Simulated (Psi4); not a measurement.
# CH6O2Si (SMILES C[SiH](O)O) at CAM-B3LYP/cc-pVDZ

Aim: the vertical ionisation energy of CH6O2Si at CAM-B3LYP/cc-pVDZ, from 2 runs. 

The calculation is run with Psi4 1.11.

1 further run of the same task is left out (set aside as unsound or not needed).

### 1 Starting point

CH6O2Si has 10 atoms, charge 0, and is taken as a singlet. SMILES: `C[SiH](O)O`. Geometry: relaxed at PBE0-D4/def2-TZVP. This is one conformer, not always the lowest.

Bond lengths: C1–Si2 1.852 Å, Si2–O3 1.647 Å, Si2–O4 1.646 Å, C1–H5 1.093 Å, C1–H6 1.093 Å, C1–H7 1.092 Å, Si2–H8 1.484 Å, O3–H9 0.958 Å, O4–H10 0.958 Å. Some angles: C1–Si2–O3 105.2°, C1–Si2–O4 112.8°, O3–Si2–O4 112.2°, C1–Si2–H8 113.0°, O3–Si2–H8 110.8°, O4–Si2–H8 103.1°, Si2–C1–H5 111.0°, Si2–C1–H6 110.6°, Si2–C1–H7 110.8°, Si2–O3–H9 117.2°.

### 2 Energy and gradient at CAM-B3LYP/cc-pVDZ

ch6o2si.dat

```
memory 1600 mb

molecule {
  0 1
  C     -2.44341588     0.65724675    -0.27665590
  Si     0.97793327     0.34015070     0.39079536
  O      1.22907787    -2.18452340     2.19359409
  O      2.69285973     0.11054898    -2.19510587
  H     -3.17681859    -1.03897142    -1.20110992
  H     -3.50241840     0.92426505     1.47549816
  H     -2.80510946     2.27485231    -1.50686761
  H      2.05715586     2.58873582     1.67184070
  H      2.87521830    -2.58306664     2.83421124
  H      2.25274251    -1.18599212    -3.38053106
  units bohr
  symmetry c1
  no_reorient
  no_com
}

set basis cc-pVDZ
set puream true
set e_convergence 1e-09
set d_convergence 1e-08
set scf_type pk
set dft_radial_points 99
set dft_spherical_points 590

gradient('cam-b3lyp')
```

Started as:

```console
$ psi4 ch6o2si.dat ch6o2si.out -n 1
```

ch6o2si.out:

```text
[...]
  Running in c1 symmetry.
[...]
  Nuclear repulsion =  183.964371712465692
[...]
  Multiplicity = 1
[...]
  Nalpha       = 21
  Nbeta        = 21
[...]
    Number of basis functions: 90
[...]
   @RKS iter   1:  -481.32391752627365   -3.89683e-01   1.03276e-02 ADIIS/DIIS
[...]
   @RKS iter  11:  -481.67995637792131   -1.09139e-11   6.64758e-09 DIIS
[...]
    Orbital Energies [Eh]
    ---------------------
    Doubly Occupied:
       1A    -66.241956     2A    -19.204268     3A    -19.203992
       4A    -10.237485     5A     -5.384074     6A     -3.744927
       7A     -3.743152     8A     -3.741422     9A     -1.087317
      10A     -1.065540    11A     -0.778766    12A     -0.631884
      13A     -0.584806    14A     -0.487368    15A     -0.475315
      16A     -0.457797    17A     -0.444261    18A     -0.437308
      19A     -0.382885    20A     -0.375898    21A     -0.356136
[...]
  @RKS Final Energy:  -481.67995637792131
   => Energetics <=
    Nuclear Repulsion Energy =            183.9643717124656916
    One-Electron Energy =               -1029.7266472978117235
    Two-Electron Energy =                 398.1846379062851042
    DFT Exchange-Correlation Energy =     -34.1023186988603726
    Empirical Dispersion Energy =           0.0000000000000000
    VV10 Nonlocal Energy =                  0.0000000000000000
    Total Energy =                       -481.6799563779213145
[...]
 Multipole Moments:
 ------------------------------------------------------------------------------------
     Multipole            Electronic (a.u.)      Nuclear  (a.u.)        Total (a.u.)
 ------------------------------------------------------------------------------------
 L = 1.  Multiply by 2.5417464519 to convert [e a0] to [Debye]
 Dipole X            :        -28.1371651           28.1068415           -0.0303236
 Dipole Y            :          6.5561156           -6.9063821           -0.3502665
 Dipole Z            :         -3.8668513            3.6921469           -0.1747044
 Magnitude           :                                                    0.3925911
[...]
  -Total Gradient:
     Atom            X                  Y                   Z
    ------   -----------------  -----------------  -----------------
       1       -0.001609711893     0.000212222542    -0.000184166258
       2        0.009401715603    -0.015326408486    -0.005748085395
       3        0.004277449706     0.015441689773    -0.009010710425
       4       -0.013137481658    -0.003038829062     0.012671427351
       5        0.001926005667     0.004487314489     0.002481935865
       6        0.002820059854    -0.000772952197    -0.004690185743
       7        0.001069886028    -0.004405702049     0.003260508582
       8       -0.000828382114    -0.002243798785    -0.000575448959
       9       -0.005762755350     0.001187499576    -0.002348932082
      10        0.001837824547     0.004461965898     0.004137263993
[...]
```

Wall time 89 s (1 thread of Intel Xeon Platinum 8259CL at 2.50GHz (Skylake/Cascade Lake), shared host); peak memory 1.1 GiB.

### 3 The doublet cation at the same level

input.in

```
memory 1600 mb

molecule {
  1 2
  C     -1.293000     0.347800    -0.146400
  Si     0.517500     0.180000     0.206800
  O      0.650400    -1.156000     1.160800
  O      1.425000     0.058500    -1.161600
  H     -1.681100    -0.549800    -0.635600
  H     -1.853400     0.489100     0.780800
  H     -1.484400     1.203800    -0.797400
  H      1.088600     1.369900     0.884700
  H      1.521500    -1.366900     1.499800
  H      1.192100    -0.627600    -1.788900
  symmetry c1
  no_reorient
  no_com
}

set {
  basis cc-pVDZ
  reference uks
  puream true
  e_convergence 1e-09
  d_convergence 1e-08
  scf_type pk
  dft_radial_points 99
  dft_spherical_points 590
  maxiter 100
}

e_tot, wfn = gradient("cam-b3lyp", return_wfn=True)
oeprop(wfn, "MAYER_INDICES", "DIPOLE", "QUADRUPOLE")
```

Started as:

```console
$ psi4 -n 1 input.in input.out
```

input.out (excerpt; [...] marks lines left out):

```text
[...]
  Running in c1 symmetry.
[...]
  Nuclear repulsion =  183.964371714482041
[...]
  Multiplicity = 2
[...]
  Nalpha       = 21
  Nbeta        = 20
[...]
    Number of basis functions: 90
[...]
   @UKS iter   1:  -480.97206484723506   -3.78299e-02   9.32235e-03 ADIIS/DIIS
[...]
   @UKS iter  21:  -481.28444448297626   -3.79714e-11   7.95905e-09 DIIS
[...]
   @S^2 Observed:                7.595442709E-01
[...]
  @UKS Final Energy:  -481.28444448297626
   => Energetics <=
    Nuclear Repulsion Energy =            183.9643717144820414
    One-Electron Energy =               -1019.1367194299971288
    Two-Electron Energy =                 387.7525624933596191
    DFT Exchange-Correlation Energy =     -33.8646592608207868
    Empirical Dispersion Energy =           0.0000000000000000
    VV10 Nonlocal Energy =                  0.0000000000000000
    Total Energy =                       -481.2844444829762551
[...]
  -Total Gradient:
     Atom            X                  Y                   Z
    ------   -----------------  -----------------  -----------------
       1        0.044801923711    -0.015398450258     0.017597677014
       2       -0.026310191752     0.025222699579    -0.007021901022
       3        0.012363158128    -0.012918497120    -0.003621425796
       4        0.011592290664    -0.016557221884    -0.000413852945
       5       -0.009802151652     0.010405442224     0.003792606248
       6       -0.008274629704    -0.001450296232    -0.013991286768
       7       -0.004395107737    -0.005475349370     0.003405582055
       8        0.001417466634    -0.012498028538    -0.009195038257
       9       -0.014051303451     0.012692354026    -0.002808342387
      10       -0.007346773916     0.015980782490     0.012249521227
[...]
 Multipole Moments:
[...]
```

Run time: 2.5 min. Hardware: 1 thread of Intel Xeon Platinum 8259CL at 2.50GHz (Skylake/Cascade Lake), shared host; peak memory 1.1 GiB.

### 4 What came out

Level: CAM-B3LYP/cc-pVDZ.

| quantity | value |
| --- | --- |
| singlet CH6O2Si: total energy | -481.67996 Eh |
| singlet CH6O2Si: dipole moment | 1.00 D |
| singlet CH6O2Si: HOMO energy | -9.69 eV |
| singlet CH6O2Si: LUMO energy | 2.38 eV |
| singlet CH6O2Si: HOMO–LUMO gap | 12.07 eV |
| singlet CH6O2Si: largest force on an atom | 0.971 eV/Å |
| doublet cation: total energy | -481.28444 Eh |
| doublet cation: HOMO energy (highest over α and β) | -16.24 eV |
| doublet cation: LUMO energy (lowest over α and β) | -11.84 eV |
| doublet cation: ⟨S²⟩ | 0.760 |
| doublet cation: largest force on an atom | 2.599 eV/Å |
| vertical ionisation energy (to the doublet cation) | 10.762 eV |

Removing an electron at fixed nuclei costs 10.76 eV (1038 kJ/mol). The largest force (singlet CH6O2Si) is 0.97 eV/Å: the shape isn't a stationary point for this species at this level. −ε(HOMO) before ionisation, 9.69 eV, is 1.07 eV below this ionisation energy.
